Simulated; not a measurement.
# A bilayer of two SnO₂ sheets of the 1H type, the upper one turned by 180 degrees about the normal: two sheets slid over each other

A grid of calculations on a bilayer of two SnO₂ sheets of the 1H type, the upper one turned by 180 degrees about the normal (6 atoms in the cell), to see where the energy is lowest and how it rises around there.

Method: DFT PBE+D3(BJ), scalar-relativistic, plane waves, PAW.

3 further runs of the same task are left out: 1 that didn't finish, 2 set aside as unsound or not needed.

**1. The system as given**

The structure is hexagonal, space group P-6m2 (No. 187). Conventional cell: a = 2.642 Å, b = 2.642 Å, c = 32.000 Å, α = 90.00°, β = 90.00°, γ = 120.00°. Around Sn (site symmetry -6m2) lie 6 O at 1.97 Å. Around O (site symmetry 3m) lie 3 Sn at 1.97 Å.

As a file:

```cif
data_structure
_symmetry_space_group_name_H-M 'P 1'
_symmetry_Int_Tables_number 1
_cell_length_a 2.6420
_cell_length_b 2.6420
_cell_length_c 32.0000
_cell_angle_alpha 90.000
_cell_angle_beta 90.000
_cell_angle_gamma 120.000
_cell_volume 193.43
loop_
_atom_site_label
_atom_site_type_symbol
_atom_site_fract_x
_atom_site_fract_y
_atom_site_fract_z
_atom_site_occupancy
Sn1 Sn 0.00000 0.00000 0.50000 1
O1 O 0.33333 0.66667 0.53876 1
O2 O 0.33333 0.66667 0.46124 1
```

**2. Quick check of gap, pressure and forces**

File input.yaml:

```yaml
crystal:
  lattice:
    - [2.64196184, 0.0, 0.0]
    - [-1.32098092, 2.2880060693, 0.0]
    - [0.0, 0.0, 32.0]
  atoms:
    - { symbol: Sn, position: [0.0, 0.0, 0.5] }
    - { symbol: O, position: [0.3333333333, 0.6666666667, 0.5387551774] }
    - { symbol: O, position: [0.3333333333, 0.6666666667, 0.4612448226] }
  periodic: [true, true, false]
basis:
  ecutwfc: 420
kpoints:
  mp_grid: { grid: [9, 9, 1] }
hamiltonian:
  xc: pbe
  pseudopotentials: { kind: paw, paw: { folder: soft_1 } }
  dispersion: d3bj
scf:
  occupations: { method: gaussian, width: 0.1 }
output:
  forces: true
  stress: true
  eigenvalues: true
```

Launch:

```console
$ dft run input.yaml --threads 1 --pin off --max-ram 3072MiB --backend cpu --events-out ev --progress --plain --runs-dir out
```

Output, shortened:

```text
Warning: RAYON_NUM_THREADS=1 ignored (pool sized by the plan → 1); use --threads N
[...]
Pseudopotentials: kind: paw
Pseudopotential: Sn, paw, valence charge 14, recommended cutoff 420 eV (normal), <dir>
Pseudopotential: O, paw, valence charge 6, recommended cutoff 420 eV (normal), <dir>
Functional definition: PBE
[...]
Crystal: 3 atoms, lattice volume = 193.434 Å³
Basis set: ecut = 420 eV, 3857 PW (Γ), exchange–correlation on 36×36×432 points (8 copies of the dense FFT grid, shifted against one another)
Bands: 17, of which v1, the nominal top of the filled ones, is band 13 counted from 1 (12 counted from 0)
Symmetry: 12 space group operations
Space group: P-6m2 (ITA 187), of the structure as read, at distance tolerance 5.8e-5 Å
[...]
E sigma→0 (E₀):  -7154.091901 eV
Fermi energy:    -7.993664 eV
[...]
--- Forces (eV/Å), atoms counted from 1 ---
  atom   1  Sn     0.00000000    -0.00000000    -0.00000000
  atom   2  O     -0.00000000     0.00000000     2.81061185
  atom   3  O      0.00000000     0.00000000    -2.81061185
[...]
--- 2D stress c σ (N/m, compression-positive) ---
       65.648871      -0.000000       0.000000
       -0.000000      65.648871       0.000000
        0.000000       0.000000       0.000000
  P = ½ c Tr σ = 65.6489 N/m
--- Band table (eV; the first three rows and the last of 12) ---
  k-point 0: bands = ["-30.6721", "-30.0214", "-30.0214", "-29.2520", "-28.9409", "-28.9409", "-27.4674", "-15.3539", "-10.9456", "-9.3585", "-9.3585", "-9.1768", "-9.1768", "-6.8135", "-0.4591 (-0.4597°)", "-0.2810", "0.3008"]
[...]
  ° read free of the cell's end (the report's vacuum.weakly_bound_levels)
```

Run time: 2.1 s. Hardware: 1 thread of AMD EPYC 9R45 (Zen 5), shared host; peak memory 0.41 GiB.

From the probe: largest force 2.81 eV/Å, gap on this mesh 2.36 eV. Stress or forces are large, so a loose relaxation on a coarse mesh comes first.

**3. A loose first relaxation**

Edit input.yaml of step 2 so:

```diff
@@ -24 +24,6 @@
   eigenvalues: true
+relax:
+  adjacent_minimum: "off"
+  f_tol: 0.05
+  max_steps: 80
+  cell: { stress_2d_tol: 0.02 }
```

Launch:

```console
$ dft run input.yaml --threads 1 --pin off --max-ram 3072MiB --backend cpu --events-out ev --progress --plain --runs-dir out
```

Output:

```text
Warning: RAYON_NUM_THREADS=1 ignored (pool sized by the plan → 1); use --threads N
Engine: dft, x86_64-unknown-linux-gnu
[... 4 set-up lines as earlier in the session ...]
  parameter kappa = 0.804
  parameter beta = 0.06672455060314922
  exchange = pbe_x(kappa = kappa, mu = beta*pi^2/3)
  correlation = pbe_c(beta = beta)
Crystal: 3 atoms, lattice volume = 193.434 Å³
Basis set: ecut = 420 eV, 3857 PW (Γ), exchange–correlation on 36×36×432 points (8 copies of the dense FFT grid, shifted against one another)
Bands: 17, of which v1, the nominal top of the filled ones, is band 13 counted from 1 (12 counted from 0)
[... 2 set-up lines as earlier in the session ...]
k-points: 12 of 81 (time reversal used)
Non-local potential: Sn, projectors of the file, l = 0: 2, l = 1: 2, l = 2: 2, l = 3: 1
Non-local potential: O, projectors of the file, l = 0: 2, l = 1: 2, l = 2: 1
PAW form: soft (Blöchl's): semilocal exchange-correlation on the pseudo side does not see the compensation charge
PAW one-centre angular grid: Sn, 590 points (default); XC on 64 Gauss nodes
PAW one-centre angular grid: O, 110 points (default); XC on 64 Gauss nodes
Initial density: superposition of atomic densities (neutral atoms: chi_scale 0, normalization atom)
Initial wavefunctions: pseudopotential atomic-orbital guess
Functional: x = pbe(κ = 0.804, μ = 0.2195149727645171), c = pbe(β = 0.06672455060314922)
SCF iter   1: F=—  HF=-7156.982636 eV  |F-HF|=—  |Δ(HF+E_count)|=         —  Δρ=7.29e-2  dr2=1.03e1  ethr=3.10e-3  ⟨swp⟩=16.3  Hψ=2445  notcnv=0
preconditioner: auto → Resta (q_TF=auto, 1.953 Å⁻¹)  ε∞=1.4  [insulator: Δε(μ)=4.067 eV  Ē_g=21.578 eV  σ=0.100 eV  W_gap=1.00  n_scr=18 (ndim 8)  ℏωp=13.6 eV  f_vac=0.816  D(μ)=0.00/eV (n_scr^D=0)  ε∞_Penn≈1.4  vacuum switching on, ρ_ref=3.4e-2 e/Å³]
SCF iter   2: F=—  HF=-7154.562077 eV  |F-HF|=—  |Δ(HF+E_count)|=    2.42e0  Δρ=3.54e-2  dr2=1.76e0  ethr=3.10e-3  ⟨swp⟩=8.5  Hψ=1016  notcnv=0
SCF iter   3: F=—  HF=-7154.093095 eV  |F-HF|=—  |Δ(HF+E_count)|=   4.69e-1  Δρ=1.02e-2  dr2=8.87e-2  ethr=3.10e-3  ⟨swp⟩=5.8  Hψ=700  notcnv=0
SCF iter   4: F=—  HF=-7154.092107 eV  |F-HF|=—  |Δ(HF+E_count)|=   9.88e-4  Δρ=1.35e-3  dr2=3.41e-3  ethr=3.41e-4  ⟨swp⟩=3.4  Hψ=527  notcnv=0
SCF iter   5: F=—  HF=-7154.091802 eV  |F-HF|=—  |Δ(HF+E_count)|=   3.04e-4  Δρ=2.65e-4  dr2=1.07e-4  ethr=1.31e-5  ⟨swp⟩=4.2  Hψ=551  notcnv=0
SCF iter   6: F=—  HF=-7154.091830 eV  |F-HF|=—  |Δ(HF+E_count)|=   2.83e-5  Δρ=6.16e-5  dr2=3.37e-6  ethr=4.10e-7  ⟨swp⟩=3.6  Hψ=498  notcnv=0
SCF iter   7: F=—  HF=-7154.091901 eV  |F-HF|=—  |Δ(HF+E_count)|=   7.08e-5  Δρ=8.50e-6  dr2=1.16e-7  ethr=1.30e-8  ⟨swp⟩=4.3  Hψ=595  notcnv=0
iter 8 did not close the SCF: its close was put off until two iterations running show no level that it waits for move by more than its bar (scf_convergence_deferred on its scf_iter line)
SCF iter   8: F=-7154.091901 eV  HF=-7154.091901 eV  |F-HF|=1.95e-10  |Δ(HF+E_count)|=   2.09e-8  Δρ=9.42e-7  dr2=1.33e-9  ethr=3.85e-10  ⟨swp⟩=24.5  Hψ=2208  notcnv=0
SCF iter   9: F=-7154.091901 eV  HF=-7154.091901 eV  |F-HF|=1.55e-11  |Δ(HF+E_count)|=  7.11e-10  Δρ=1.53e-7  dr2=2.00e-11  ethr=5.12e-12  ⟨swp⟩=3.6  Hψ=898  notcnv=0
SCF 1 converged in 9 iterations: F = -7154.091901 eV  dr2 = 2.00e-11
relax step   1: F+E_penalty+E_count = -7154.09190118 eV  Δ(F+E_penalty+E_count) = +0.000e0 eV  max|allowed force component| = 2.811e0 eV/Å  Δτ_max = 0.0000 Å  P = +65.649 N/m  Ω = 193.434 Å³  fix = [c, alpha, beta]  reactions: c +0.000 N/m  (9 SCF iters, dr2 threshold 1.00e-7 eV, accepted)
Crystal: 3 atoms, lattice volume = 213.023 Å³
Basis set: ecut = 420 eV, 4199 PW (Γ), exchange–correlation on 36×36×432 points (8 copies of the dense FFT grid, shifted against one another)
Initial density: handed on by an earlier stage of this run
Initial wavefunctions: those handed on with the density
iter 1 solved again at ethr=6.69e-4 eV; its pass at ethr=3.10e-3 eV (dr2=1.74e-1 eV) is discarded
SCF iter   1: F=—  HF=-7156.075007 eV  |F-HF|=—  |Δ(HF+E_count)|=         —  Δρ=1.02e-2  dr2=1.76e-1  ethr=6.69e-4  ⟨swp⟩=1.9  Hψ=1990  notcnv=0
preconditioner: auto → Resta (q_TF=auto, 1.922 Å⁻¹)  ε∞=1.4  [insulator: Δε(μ)=1.921 eV  Ē_g=20.330 eV  σ=0.100 eV  W_gap=1.00  n_scr=18 (ndim 8)  ℏωp=13.0 eV  f_vac=0.829  D(μ)=0.00/eV (n_scr^D=0)  ε∞_Penn≈1.4  vacuum switching on, ρ_ref=3.0e-2 e/Å³]
SCF iter   2: F=—  HF=-7156.029484 eV  |F-HF|=—  |Δ(HF+E_count)|=   4.55e-2  Δρ=3.73e-3  dr2=2.55e-2  ethr=6.69e-4  ⟨swp⟩=4.3  Hψ=489  notcnv=0  defer=1
SCF iter   3: F=—  HF=-7156.023264 eV  |F-HF|=—  |Δ(HF+E_count)|=   6.22e-3  Δρ=1.09e-3  dr2=1.56e-3  ethr=9.82e-5  ⟨swp⟩=3.3  Hψ=534  notcnv=0
SCF iter   4: F=—  HF=-7156.023601 eV  |F-HF|=—  |Δ(HF+E_count)|=   3.37e-4  Δρ=3.96e-4  dr2=1.63e-4  ethr=5.99e-6  ⟨swp⟩=3.3  Hψ=492  notcnv=0
SCF iter   5: F=—  HF=-7156.023761 eV  |F-HF|=—  |Δ(HF+E_count)|=   1.60e-4  Δρ=9.61e-5  dr2=1.30e-5  ethr=6.29e-7  ⟨swp⟩=3.5  Hψ=494  notcnv=0
SCF iter   6: F=—  HF=-7156.023757 eV  |F-HF|=—  |Δ(HF+E_count)|=   3.60e-6  Δρ=2.79e-5  dr2=1.14e-6  ethr=5.01e-8  ⟨swp⟩=3.0  Hψ=436  notcnv=0
SCF iter   7: F=-7156.023757 eV  HF=-7156.023757 eV  |F-HF|=1.26e-7  |Δ(HF+E_count)|=   6.88e-8  Δρ=7.91e-6  dr2=1.14e-7  ethr=1.15e-9  ⟨swp⟩=19.3  Hψ=1889  notcnv=0
SCF 2 converged in 7 iterations: F = -7156.023757 eV  dr2 = 1.14e-7
relax step   2: F+E_penalty+E_count = -7156.02375726 eV  Δ(F+E_penalty+E_count) = -1.932e0 eV  max|allowed force component| = 1.015e0 eV/Å  Δτ_max = 0.0130 Å  P = +35.551 N/m  Ω = 213.023 Å³  energy of the carried Pulay correction = -8.499e-3 eV  fix = [c, alpha, beta]  reactions: c +0.000 N/m  (7 SCF iters, dr2 threshold 3.00e-7 eV, accepted)
Crystal: 3 atoms, lattice volume = 233.388 Å³
Basis set: ecut = 420 eV, 4547 PW (Γ), exchange–correlation on 36×36×432 points (8 copies of the dense FFT grid, shifted against one another)
iter 1 solved again at ethr=3.61e-4 eV; its pass at ethr=3.10e-3 eV (dr2=9.40e-2 eV) is discarded
SCF iter   1: F=—  HF=-7157.020451 eV  |F-HF|=—  |Δ(HF+E_count)|=         —  Δρ=6.97e-3  dr2=9.56e-2  ethr=3.61e-4  ⟨swp⟩=1.9  Hψ=1857  notcnv=0
preconditioner: auto → Resta (q_TF=auto, 1.893 Å⁻¹)  ε∞=1.4  [insulator: Δε(μ)=1.393 eV  Ē_g=19.685 eV  σ=0.100 eV  W_gap=1.00  n_scr=18 (ndim 8)  ℏωp=12.4 eV  f_vac=0.829  D(μ)=0.00/eV (n_scr^D=0)  ε∞_Penn≈1.4  vacuum switching on, ρ_ref=2.8e-2 e/Å³]
SCF iter   2: F=—  HF=-7157.000676 eV  |F-HF|=—  |Δ(HF+E_count)|=   1.98e-2  Δρ=3.27e-3  dr2=1.92e-2  ethr=3.61e-4  ⟨swp⟩=3.1  Hψ=411  notcnv=0
SCF iter   3: F=—  HF=-7156.996135 eV  |F-HF|=—  |Δ(HF+E_count)|=   4.54e-3  Δρ=9.37e-4  dr2=1.26e-3  ethr=7.39e-5  ⟨swp⟩=3.5  Hψ=480  notcnv=0
SCF iter   4: F=—  HF=-7156.996293 eV  |F-HF|=—  |Δ(HF+E_count)|=   1.59e-4  Δρ=2.39e-4  dr2=6.09e-5  ethr=4.83e-6  ⟨swp⟩=3.3  Hψ=505  notcnv=0
SCF iter   5: F=—  HF=-7156.996298 eV  |F-HF|=—  |Δ(HF+E_count)|=   4.83e-6  Δρ=2.99e-5  dr2=1.23e-6  ethr=2.34e-7  ⟨swp⟩=3.4  Hψ=452  notcnv=0
iter 6 did not close the SCF: its close was put off until two iterations running show no level that it waits for move by more than its bar (scf_convergence_deferred on its scf_iter line)
SCF iter   6: F=-7156.996299 eV  HF=-7156.996299 eV  |F-HF|=4.87e-8  |Δ(HF+E_count)|=   9.82e-7  Δρ=5.23e-6  dr2=8.93e-8  ethr=1.15e-9  ⟨swp⟩=17.8  Hψ=1671  notcnv=0
iter 7 did not close the SCF: its close was put off until two iterations running show no level that it waits for move by more than its bar (scf_convergence_deferred on its scf_iter line)
SCF iter   7: F=-7156.996299 eV  HF=-7156.996299 eV  |F-HF|=4.66e-9  |Δ(HF+E_count)|=   1.21e-8  Δρ=1.77e-6  dr2=6.87e-9  ethr=3.43e-10  ⟨swp⟩=4.8  Hψ=1001  notcnv=0
SCF iter   8: F=-7156.996299 eV  HF=-7156.996299 eV  |F-HF|=1.36e-10  |Δ(HF+E_count)|=   1.79e-9  Δρ=4.22e-7  dr2=3.26e-10  ethr=2.64e-11  ⟨swp⟩=4.0  Hψ=848  notcnv=0
SCF 3 converged in 8 iterations: F = -7156.996299 eV  dr2 = 3.26e-10
relax step   3: F+E_penalty+E_count = -7156.99629915 eV  Δ(F+E_penalty+E_count) = -9.725e-1 eV  max|allowed force component| = 3.935e-1 eV/Å  Δτ_max = 0.0104 Å  P = +15.748 N/m  Ω = 233.388 Å³  energy of the carried Pulay correction = -1.651e-2 eV  fix = [c, alpha, beta]  reactions: c +0.000 N/m  (8 SCF iters, dr2 threshold 3.00e-7 eV, accepted)
[... from here on, the SCF cycles and remarks between the steps are left out ...]
relax step   4: F+E_penalty+E_count = -7157.30846180 eV  Δ(F+E_penalty+E_count) = -3.122e-1 eV  max|allowed force component| = 2.360e-1 eV/Å  Δτ_max = 0.0144 Å  P = +2.879 N/m  Ω = 252.025 Å³  energy of the carried Pulay correction = -2.321e-2 eV  fix = [c, alpha, beta]  reactions: c +0.000 N/m  (7 SCF iters, dr2 threshold 3.00e-7 eV, accepted)
relax step   5: F+E_penalty+E_count = -7157.32102442 eV  Δ(F+E_penalty+E_count) = -1.256e-2 eV  max|allowed force component| = 6.936e-2 eV/Å  Δτ_max = 0.0036 Å  P = +0.341 N/m  Ω = 256.165 Å³  energy of the carried Pulay correction = -2.463e-2 eV  fix = [c, alpha, beta]  reactions: c +0.000 N/m  (6 SCF iters, dr2 threshold 3.00e-7 eV, accepted)
relax step   6: F+E_penalty+E_count = -7157.32120359 eV  Δ(F+E_penalty+E_count) = -1.792e-4 eV  max|allowed force component| = 1.845e-3 eV/Å  Δτ_max = 0.0027 Å  P = +0.004 N/m  Ω = 256.666 Å³  energy of the carried Pulay correction = -2.480e-2 eV  fix = [c, alpha, beta]  reactions: c +0.000 N/m  (5 SCF iters, dr2 threshold 3.00e-7 eV, accepted)
relax step   7: F+E_penalty+E_count = -7157.49828027 eV  Δ(F+E_penalty+E_count) = -1.771e-1 eV  max|allowed force component| = 1.980e-2 eV/Å  Δτ_max = 0.0000 Å  P = +3.368 N/m  Ω = 256.666 Å³  fix = [c, alpha, beta]  reactions: c +0.000 N/m  stress off target by 3.37e0 N/m on what of the cell is left free  SCF on the basis re-selected at this cell (its energy is not comparable with the rows above)  (9 SCF iters)
relax step   8: F+E_penalty+E_count = -7157.52010693 eV  Δ(F+E_penalty+E_count) = -2.183e-2 eV  max|allowed force component| = 5.498e-3 eV/Å  Δτ_max = 0.0036 Å  P = +0.634 N/m  Ω = 262.940 Å³  energy of the carried Pulay correction = -2.237e-3 eV  fix = [c, alpha, beta]  reactions: c +0.000 N/m  (7 SCF iters, dr2 threshold 3.00e-7 eV, accepted)
relax step   9: F+E_penalty+E_count = -7157.52034975 eV  Δ(F+E_penalty+E_count) = -2.428e-4 eV  max|allowed force component| = 2.505e-3 eV/Å  Δτ_max = 0.0009 Å  P = -0.065 N/m  Ω = 264.672 Å³  energy of the carried Pulay correction = -2.943e-3 eV  fix = [c, alpha, beta]  reactions: c -0.000 N/m  (4 SCF iters, dr2 threshold 3.00e-7 eV, accepted)
relax step  10: F+E_penalty+E_count = -7157.52043312 eV  Δ(F+E_penalty+E_count) = -8.337e-5 eV  max|allowed force component| = 1.113e-4 eV/Å  Δτ_max = 0.0002 Å  P = +0.003 N/m  Ω = 264.498 Å³  energy of the carried Pulay correction = -2.870e-3 eV  fix = [c, alpha, beta]  reactions: c +0.000 N/m  (4 SCF iters, dr2 threshold 6.76e-9 eV, accepted)
relax step  11: F+E_penalty+E_count = -7157.52353581 eV  Δ(F+E_penalty+E_count) = -3.103e-3 eV  max|allowed force component| = 3.321e-4 eV/Å  Δτ_max = 0.0000 Å  P = +0.036 N/m  Ω = 264.498 Å³  fix = [c, alpha, beta]  reactions: c +0.000 N/m  stress off target by 3.64e-2 N/m on what of the cell is left free  SCF on the basis re-selected at this cell (its energy is not comparable with the rows above)  (6 SCF iters)
relax step  12: F+E_penalty+E_count = -7157.52351063 eV  Δ(F+E_penalty+E_count) = +2.518e-5 eV  max|allowed force component| = 5.502e-5 eV/Å  Δτ_max = 0.0000 Å  P = +0.000 N/m  Ω = 264.589 Å³  energy of the carried Pulay correction = -2.842e-5 eV  fix = [c, alpha, beta]  reactions: c +0.000 N/m  (4 SCF iters, dr2 threshold 2.12e-9 eV, accepted)
iter 1 solved again at ethr=9.24e-8 eV; its pass at ethr=3.10e-3 eV (dr2=2.40e-5 eV) is discarded
SCF iter   1: F=—  HF=-7157.523507 eV  |F-HF|=—  |Δ(HF+E_count)|=         —  Δρ=1.61e-6  dr2=2.17e-9  ethr=9.24e-8  ⟨swp⟩=7.2  Hψ=2996  notcnv=0
eigensolver tolerance schedule: the retry pair's looser diagonalisation over-reported the residual by 11089.69 of it (diagonalisation noise at 0.49 of the residual, at the tolerance the schedule requests for it); recorded, not acted on — ethr = c·dr2/N_el stays at c = 1.0e-1
SCF iter   2: F=—  HF=-7157.523544 eV  |F-HF|=—  |Δ(HF+E_count)|=   3.61e-5  Δρ=6.80e-7  dr2=8.51e-10  ethr=8.33e-12  ⟨swp⟩=6.8  Hψ=887  notcnv=0
SCF iter   3: F=—  HF=-7157.523544 eV  |F-HF|=—  |Δ(HF+E_count)|=  5.09e-11  Δρ=4.10e-7  dr2=1.10e-10  ethr=3.27e-12  ⟨swp⟩=2.8  Hψ=306  notcnv=0
SCF iter   4: F=—  HF=-7157.523544 eV  |F-HF|=—  |Δ(HF+E_count)|=  1.21e-10  Δρ=1.30e-7  dr2=2.61e-11  ethr=1.00e-12  ⟨swp⟩=3.4  Hψ=380  notcnv=0
SCF iter   5: F=-7157.523544 eV  HF=-7157.523544 eV  |F-HF|=3.73e-11  |Δ(HF+E_count)|=  1.91e-11  Δρ=3.24e-8  dr2=1.86e-12  ethr=1.00e-12  ⟨swp⟩=16.6  Hψ=1893  notcnv=0
SCF 13 converged in 5 iterations: F = -7157.523544 eV  dr2 = 1.86e-12
relax step  13: F+E_penalty+E_count = -7157.52354360 eV  Δ(F+E_penalty+E_count) = -3.298e-5 eV  max|allowed force component| = 4.298e-5 eV/Å  Δτ_max = 0.0000 Å  P = +0.001 N/m  Ω = 264.589 Å³  fix = [c, alpha, beta]  reactions: c +0.000 N/m  stress off target by 6.26e-4 N/m on what of the cell is left free  SCF on the basis re-selected at this cell (its energy is not comparable with the rows above)  (5 SCF iters)
basis re-selected at this cell: Δ(F+E_penalty+E_count) = -3.298e-5 eV, ΔP = +0.000 N/m vs the last step (what re-selecting the basis moved, of the pressure what is left beyond the Pulay correction that the steps carried, after the strain that the cell walked since its last selection, with what the two solves' SCF thresholds leave and, on support functions, any second-order correction that the steps lacked; it is no measure of the basis error at this ecutwfc). This SCF's stress stands 6.26e-4 N/m from its target on what of the cell is left free (relax.cell.stress_2d_tol is 2.00e-2 N/m) and its largest allowed force component is 4.30e-5 eV/Å (relax.f_tol is 5.00e-2 eV/Å): within both
SCF converged after 5 iterations
Free energy (F): -7157.523544 eV
Harris-Foulkes:  -7157.523544 eV  (|F-HF|=3.73e-11)
Internal energy: -7157.523544 eV  (E = F + TS)
E sigma→0 (E₀):  -7157.523544 eV
Entropy (-TS):   -0.000000 eV (-0.000 meV/atom)
Fermi energy:    -8.119261 eV
--- Per-component energies (eV) ---
  E_band       = -526.362887
  E_kinetic    = 503.881034
  E_local      = -52511.233994  (includes V_loc(G=0)·N_el)
  E_nonlocal   = 249.489240
  E_hartree    = 25952.912601
  E_xc         = -267.619958
  E_vxc        = -261.363340  (∫ρ·V_xc dr)
  E_paw        = -4696.840800  (= ΣΔE_a)
  E_vpaw       = -412.962813  (= ΣTr[D̂ρ^β])
  E_aug_tail   = 0.001692  (compensation charges beyond the density's cutoff)
  E_ewald      = 23612.258974
  E_disp       = -0.372332  (pairwise vdW)
  E_smearing   = -0.000000  (= −TS)
  E_closure    = 0.000000  (closes the sum)
  Σ components = -7157.523544   (vs F -7157.523544, Δ=0.00e0)
--- Forces (eV/Å), atoms counted from 1 ---
  atom   1  Sn     0.00000000    -0.00000000    -0.00000000
  atom   2  O      0.00000000     0.00000000    -0.00004298
  atom   3  O      0.00000000     0.00000000     0.00004298
  max |Σ_I F_I| component: 3.70e-17 eV/Å
--- 2D stress c σ (N/m, compression-positive) ---
        0.000626      -0.000000       0.000000
       -0.000000       0.000626       0.000000
        0.000000       0.000000       0.000000
  P = ½ c Tr σ = 0.0006 N/m
--- Band table (eV; the first three rows and the last of 12) ---
  k-point 0: bands = ["-29.2180", "-29.2180", "-29.1456", "-28.8837", "-28.8837", "-26.9614", "-25.2568", "-14.0822", "-9.8228", "-9.8228", "-9.2713", "-9.2713", "-9.1641", "-7.7805", "-2.7070", "-0.3428", "-0.1114"]
  k-point 1: bands = ["-29.2845", "-29.1789", "-29.0891", "-28.9632", "-28.8910", "-26.8078", "-25.1023", "-14.1390", "-10.4626", "-9.9867", "-9.7254", "-9.2923", "-9.0895", "-7.1149", "-2.1314", "-0.1268", "0.1462"]
  k-point 2: bands = ["-29.4054", "-29.1429", "-29.0787", "-28.9904", "-28.9095", "-26.3926", "-24.7256", "-14.4043", "-11.3572", "-10.6626", "-10.3857", "-9.3450", "-8.9097", "-6.0915", "-1.0782", "-0.8751", "0.6149"]
  k-point 11: bands = ["-29.4449", "-29.4156", "-29.0390", "-29.0382", "-28.8370", "-25.1293", "-23.8532", "-14.8589", "-13.5295", "-11.7275", "-11.4886", "-10.3967", "-8.4739", "-3.7331", "-3.6274", "1.3014", "1.9983"]
--- Relaxed structure (10 steps of the walk, 10 accepted, 3 SCFs on fresh bases) ---
  F+E_penalty+E_count = -7157.52354360 eV   max|allowed force component| = 4.298e-5 eV/Å   (the final SCF, on the basis selected at the relaxed cell)
  cell:  # Å, volume = 264.5889 Å³
    - [3.0899079647831194, -1.1730806353457752e-34, -7.338389974498132e-81]
    - [-1.5449539823915597, 2.6759387928580542, 2.4906155210424875e-81]
    - [-8.888412982617244e-80, -1.6483585172658157e-80, 32.0]
  atoms:
    - { symbol: Sn, position: [1.5922955195483228e-80, -2.878355989888598e-17, 0.5] }
    - { symbol: O, position: [0.3333333333333333, 0.6666666666666666, 0.5384489173050468] }
    - { symbol: O, position: [0.3333333333333333, 0.6666666666666666, 0.4615510826949534] }
```

Run time: 30 s. Hardware: 1 thread of AMD EPYC 9R45 (Zen 5), shared host; peak memory 0.49 GiB.

Relaxation path:

```csv
step,E - E(step 1) (eV/cell),largest force component (eV/Å),pressure (GPa),volume (Å³)
1,0.0000,2.8106,n/a,193.43
2,-1.9319,1.0147,n/a,213.02
3,-2.9044,0.3935,n/a,233.39
4,-3.2166,0.2360,n/a,252.02
5,-3.2291,0.0694,n/a,256.16
6,-3.2293,0.0018,n/a,256.67
7,-3.4064,0.0198,n/a,256.67
8,-3.4282,0.0055,n/a,262.94
9,-3.4284,0.0025,n/a,264.67
10,-3.4285,0.0001,n/a,264.50
11,-3.4316,0.0003,n/a,264.50
12,-3.4316,0.0001,n/a,264.59
13,-3.4316,0.0000,n/a,264.59
```

Step 1 is the start. Steps 7, 11, 13 each repeat the geometry before them on a plane-wave basis chosen anew, so the energy can jump there without any move.

|  | before | after | change |
| --- | --- | --- | --- |
| a (Å) | 2.642 | 3.090 | +17.0 % |
| b (Å) | 2.642 | 3.090 | +17.0 % |
| shortest distance (Å) | 1.966 | 2.167 | +10.2 % |
| space group (0.01 Å) | P-6m2 | P-6m2 | same |

Forces and stress were held to the start's 12 operations: a distortion of lower symmetry was not tested.

(Part 1 of 3 ends here.)
